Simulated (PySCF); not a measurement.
# CH₅BO₂S: NMR shifts at several levels of theory, part 2 of 2

PySCF 2.14.0. Atoms count from 0. Earlier steps stand in the parts before.

### 9 NMR shieldings: PBE0/aug-cc-pVDZ

The job: settings as JSON, then the geometry in Å.

```
{"job": {"kind": "nmr", "xc": "PBE0", "basis": "aug-cc-pVDZ", "pop": true}, "charge": 0, "multiplicity": 1}
O     -0.374588     0.741306    -1.220093
B     -0.544326    -0.037851    -0.112647
O     -1.651114    -0.796560     0.122358
C      0.606914    -0.041689     0.965501
S      2.235796    -0.394257     0.224203
H     -1.087207     0.715614    -1.864513
H     -2.330381    -0.762212    -0.558381
H      0.638673     0.913001     1.517345
H      0.431723    -0.837884     1.702786
H      2.125128     0.481328    -0.797760
```

Level: GIAO PBE0/aug-cc-pVDZ NMR shielding, non-relativistic, gas phase.

Standard output:

```text
coarse grid: 9072 points
cycle   1  E = -614.2354614789  dE =  5.952e-01  |g| = 8.140e-01  |ddm| = 6.579e+00
cycle   2  E = -614.1143909435  dE =  1.211e-01  |g| = 1.153e+00  |ddm| = 2.449e+00
cycle   3  E = -614.3639036925  dE = -2.495e-01  |g| = 6.053e-02  |ddm| = 1.347e+00
cycle   4  E = -614.3646963302  dE = -7.926e-04  |g| = 2.138e-02  |ddm| = 1.548e-01
cycle   5  E = -614.3648155386  dE = -1.192e-04  |g| = 6.492e-03  |ddm| = 5.360e-02
cycle   6  E = -614.3648266951  dE = -1.116e-05  |g| = 1.639e-03  |ddm| = 1.063e-02
cycle   7  E = -614.3648272943  dE = -5.992e-07  |g| = 5.181e-04  |ddm| = 3.465e-03
final grid: 83440 points
cycle   8  E = -614.3706241702  dE = -2.487e-05  |g| = 6.599e-03  |ddm| = 8.561e-02
cycle   9  E = -614.3706148192  dE =  9.351e-06  |g| = 9.097e-03  |ddm| = 2.513e-02
cycle  10  E = -614.3706347150  dE = -1.990e-05  |g| = 4.247e-04  |ddm| = 1.370e-02
cycle  11  E = -614.3706347575  dE = -4.251e-08  |g| = 1.491e-04  |ddm| = 1.003e-03
cycle  12  E = -614.3706347622  dE = -4.719e-09  |g| = 5.990e-05  |ddm| = 2.982e-04
cycle  13  E = -614.3706347630  dE = -7.938e-10  |g| = 1.665e-05  |ddm| = 8.999e-05
converged SCF energy = -614.3706347630

GIAO shielding tensors (ppm)
atom      isotropic    diamagn.    paramagn.     s11        s22        s33       span
  0 O      227.249     371.870    -144.622    140.524    258.063    283.160    142.636
  1 B       83.251     199.295    -116.044     69.359     78.207    102.185     32.826
  2 O      226.173     372.169    -145.996    145.492    263.857    269.169    123.677
  3 C      184.571     215.240     -30.669    173.864    182.285    197.564     23.700
  4 S      679.096    1049.192    -370.096    553.851    615.436    868.002    314.151
  5 H       28.880      32.293      -3.413     23.452     24.613     38.576     15.124
  6 H       28.802      31.402      -2.600     23.225     24.532     38.650     15.425
  7 H       29.255      29.488      -0.233     23.565     27.847     36.351     12.786
  8 H       29.990      33.651      -3.661     25.289     28.333     36.349     11.060
  9 H       29.726      27.656       2.070     21.924     29.524     37.732     15.808
```

Wall time 14 s (1 thread of Arm Neoverse V2, shared host); peak memory 0.74 GiB.

Key values: δ C3 10.5, O0 109.2, B1 26.9, S4 -121, H5 2.55, H7 1.77 ppm (means over like atoms).

### 10 Nuclear shieldings: PBE0/IGLO-III

Settings changed since step 9:

```diff
@@ -1,2 +1,2 @@
-{"job": {"kind": "nmr", "xc": "PBE0", "basis": "aug-cc-pVDZ", "pop": true}, "charge": 0, "multiplicity": 1}
+{"job": {"kind": "nmr", "xc": "PBE0", "basis": "IGLO-III", "pop": true}, "charge": 0, "multiplicity": 1}
 O     -0.374588     0.741306    -1.220093
```

Method: GIAO PBE0/IGLO-III NMR shielding, non-relativistic, gas phase.

Standard output:

```text
coarse grid: 9072 points
cycle   1  E = -614.2995615029  dE =  5.389e-01  |g| = 8.869e-01  |ddm| = 2.203e+00
cycle   2  E = -614.1657916122  dE =  1.338e-01  |g| = 1.254e+00  |ddm| = 1.069e+00
cycle   3  E = -614.4378105450  dE = -2.720e-01  |g| = 6.787e-02  |ddm| = 5.698e-01
cycle   4  E = -614.4386428036  dE = -8.323e-04  |g| = 2.935e-02  |ddm| = 1.115e-01
cycle   5  E = -614.4388315311  dE = -1.887e-04  |g| = 7.056e-03  |ddm| = 3.999e-02
cycle   6  E = -614.4388409566  dE = -9.426e-06  |g| = 2.870e-03  |ddm| = 5.937e-03
final grid: 83440 points
cycle   7  E = -614.4420218721  dE = -8.508e-05  |g| = 1.108e-02  |ddm| = 4.838e-02
cycle   8  E = -614.4419992159  dE =  2.266e-05  |g| = 1.444e-02  |ddm| = 1.688e-02
cycle   9  E = -614.4420450401  dE = -4.582e-05  |g| = 1.202e-03  |ddm| = 9.746e-03
cycle  10  E = -614.4420452693  dE = -2.292e-07  |g| = 3.932e-04  |ddm| = 8.008e-04
cycle  11  E = -614.4420452945  dE = -2.518e-08  |g| = 1.507e-04  |ddm| = 3.556e-04
cycle  12  E = -614.4420452986  dE = -4.056e-09  |g| = 3.061e-05  |ddm| = 7.641e-05
cycle  13  E = -614.4420452988  dE = -2.070e-10  |g| = 7.319e-06  |ddm| = 4.031e-05
converged SCF energy = -614.4420452988

GIAO shielding tensors (ppm)
atom      isotropic    diamagn.    paramagn.     s11        s22        s33       span
  0 O      211.157     386.584    -175.426    118.230    244.311    270.930    152.700
  1 B       70.370     193.531    -123.161     54.922     66.404     89.783     34.862
  2 O      209.959     385.166    -175.207    123.419    248.691    257.766    134.347
  3 C      174.068     248.386     -74.318    163.797    171.875    186.532     22.735
  4 S      630.774    1055.937    -425.163    491.441    553.335    847.545    356.105
  5 H       28.864      31.879      -3.015     23.349     24.624     38.620     15.271
  6 H       28.779      31.292      -2.513     23.054     24.625     38.657     15.602
  7 H       29.263      29.102       0.161     23.434     27.979     36.376     12.942
  8 H       30.039      29.034       1.005     25.394     28.358     36.365     10.971
  9 H       29.611      30.780      -1.169     21.881     29.261     37.691     15.810
```

It took 22 s on 1 thread of Arm Neoverse V2, shared host; peak memory 0.85 GiB.

Key values: δ C3 9.7, O0 116.6, B1 29.6, S4 -112, H5 2.55, H9 1.76 ppm (means over like atoms).

### 11 Shielding tensors: PBE0/pcSseg-0

Settings changed since step 10:

```diff
@@ -1,2 +1,2 @@
-{"job": {"kind": "nmr", "xc": "PBE0", "basis": "IGLO-III", "pop": true}, "charge": 0, "multiplicity": 1}
+{"job": {"kind": "nmr", "xc": "PBE0", "basis": "pcSseg-0", "pop": true}, "charge": 0, "multiplicity": 1}
 O     -0.374588     0.741306    -1.220093
```

With the program's defaults for keys left out, this is: GIAO PBE0/pcSseg-0 NMR shielding, non-relativistic, gas phase.

Standard output:

```text
coarse grid: 9072 points
cycle   1  E = -613.2563220414  dE =  5.278e-01  |g| = 7.356e-01  |ddm| = 3.074e+00
cycle   2  E = -613.2038824203  dE =  5.244e-02  |g| = 9.502e-01  |ddm| = 1.750e+00
cycle   3  E = -613.3606964339  dE = -1.568e-01  |g| = 4.790e-02  |ddm| = 9.166e-01
cycle   4  E = -613.3612261926  dE = -5.298e-04  |g| = 2.185e-02  |ddm| = 8.677e-02
cycle   5  E = -613.3613354188  dE = -1.092e-04  |g| = 6.170e-03  |ddm| = 2.716e-02
cycle   6  E = -613.3613433144  dE = -7.896e-06  |g| = 1.535e-03  |ddm| = 7.389e-03
final grid: 83440 points
cycle   7  E = -613.3514187545  dE = -2.283e-05  |g| = 5.043e-03  |ddm| = 2.215e-02
cycle   8  E = -613.3514149230  dE =  3.831e-06  |g| = 6.561e-03  |ddm| = 1.282e-02
cycle   9  E = -613.3514248857  dE = -9.963e-06  |g| = 6.679e-04  |ddm| = 7.290e-03
cycle  10  E = -613.3514249665  dE = -8.076e-08  |g| = 1.661e-04  |ddm| = 8.053e-04
cycle  11  E = -613.3514249718  dE = -5.322e-09  |g| = 5.767e-05  |ddm| = 2.212e-04
cycle  12  E = -613.3514249726  dE = -8.338e-10  |g| = 6.281e-06  |ddm| = 6.913e-05
converged SCF energy = -613.3514249726

GIAO shielding tensors (ppm)
atom      isotropic    diamagn.    paramagn.     s11        s22        s33       span
  0 O      220.488     393.823    -173.335    121.384    255.453    284.628    163.244
  1 B       77.896     188.120    -110.224     55.562     77.207    100.918     45.356
  2 O      212.822     392.884    -180.061    117.448    253.269    267.750    150.302
  3 C      183.210     260.585     -77.375    173.698    180.152    195.780     22.082
  4 S      684.032    1054.025    -369.992    547.026    637.089    867.983    320.957
  5 H       30.299      29.765       0.534     25.100     25.943     39.854     14.754
  6 H       30.001      29.442       0.559     25.129     25.435     39.439     14.310
  7 H       31.230      31.834      -0.604     25.723     29.157     38.810     13.087
  8 H       31.664      32.349      -0.685     26.071     30.240     38.681     12.610
  9 H       31.442      29.333       2.108     22.783     31.502     40.040     17.257
```

Run time: 3.8 s. Hardware: 1 thread of Arm Neoverse V2, shared host; peak memory 0.38 GiB.

Key values: δ C3 10.3, O0 121.2, B1 27.0, S4 -169, H5 2.68, H9 1.39 ppm (means over like atoms).

### 12 Comparing the runs: NMR shifts

Shifts (ppm), means over like atoms, with basis size and wall time:

```
               run    C3    H5    H9    H7     O0    B1    S4  functions   time
       PBE0/6-31G*   8.6  2.60  1.55  1.53   97.5  24.1  -107         84  5.9 s
PBE0/6-311+G(2d,p)  10.5  2.39  1.83  1.75  113.4  27.9  -118        173   14 s
     PBE0/def2-SVP   8.2  2.74  1.27  1.26  109.7  27.3  -119         99  6.5 s
    PBE0/def2-TZVP   9.3  2.42  1.89  1.63  117.1  27.6  -118        191   17 s
      PBE0/cc-pVDZ  10.0  2.45  1.38  1.38  111.9  27.1  -130         99  7.2 s
      PBE0/cc-pVTZ   9.9  2.72  1.78  1.64  118.3  27.2  -126        224   23 s
  PBE0/aug-cc-pVDZ  10.5  2.55  1.67  1.77  109.2  26.9  -121        164   14 s
     PBE0/IGLO-III   9.7  2.55  1.76  1.72  116.6  29.6  -112        234   22 s
     PBE0/pcSseg-0  10.3  2.68  1.39  1.38  121.2  27.0  -169         59  3.8 s
```

### 13 Summary of results

What follows sums up all 2 parts.

| quantity | value |
| --- | --- |
| point group | C1 |
| rotational constants (main isotopes) | 7.74, 2.25, 1.89 GHz |
| 13C shifts against TMS (PBE0/6-31G*) | 8.6 ppm |
| 1H shifts against TMS (PBE0/6-31G*, means over atoms taken as alike) | 2.60, 1.55, 1.53 ppm |
| 17O shifts against H2O (PBE0/6-31G*, means over atoms taken as alike) | 97.5 ppm |
| 11B shifts against BF3·OEt2 (PBE0/6-31G*) | 24.1 ppm |
| 33S shifts against CS2 (PBE0/6-31G*) | -107 ppm |
| range of the shift of S4 | -169 to -107 ppm |

What this shows: Single values in the summary come from the first run of each kind that ended normally (PBE0/6-31G*), which need not be the best level. The optimisation took 6 steps and gained 0.114 eV; among the close pairs (by a distance rule), B1–C3 changed most, from 1.624 to 1.577 Å. At PBE0/6-31G*: The largest span, 339 ppm, is at S4, where the paramagnetic term is -402 ppm. Across the 9 runs the shift of S4 moves most, between -169 (PBE0/pcSseg-0) and -107 ppm (PBE0/6-31G*). Part of that comes from the computed reference.
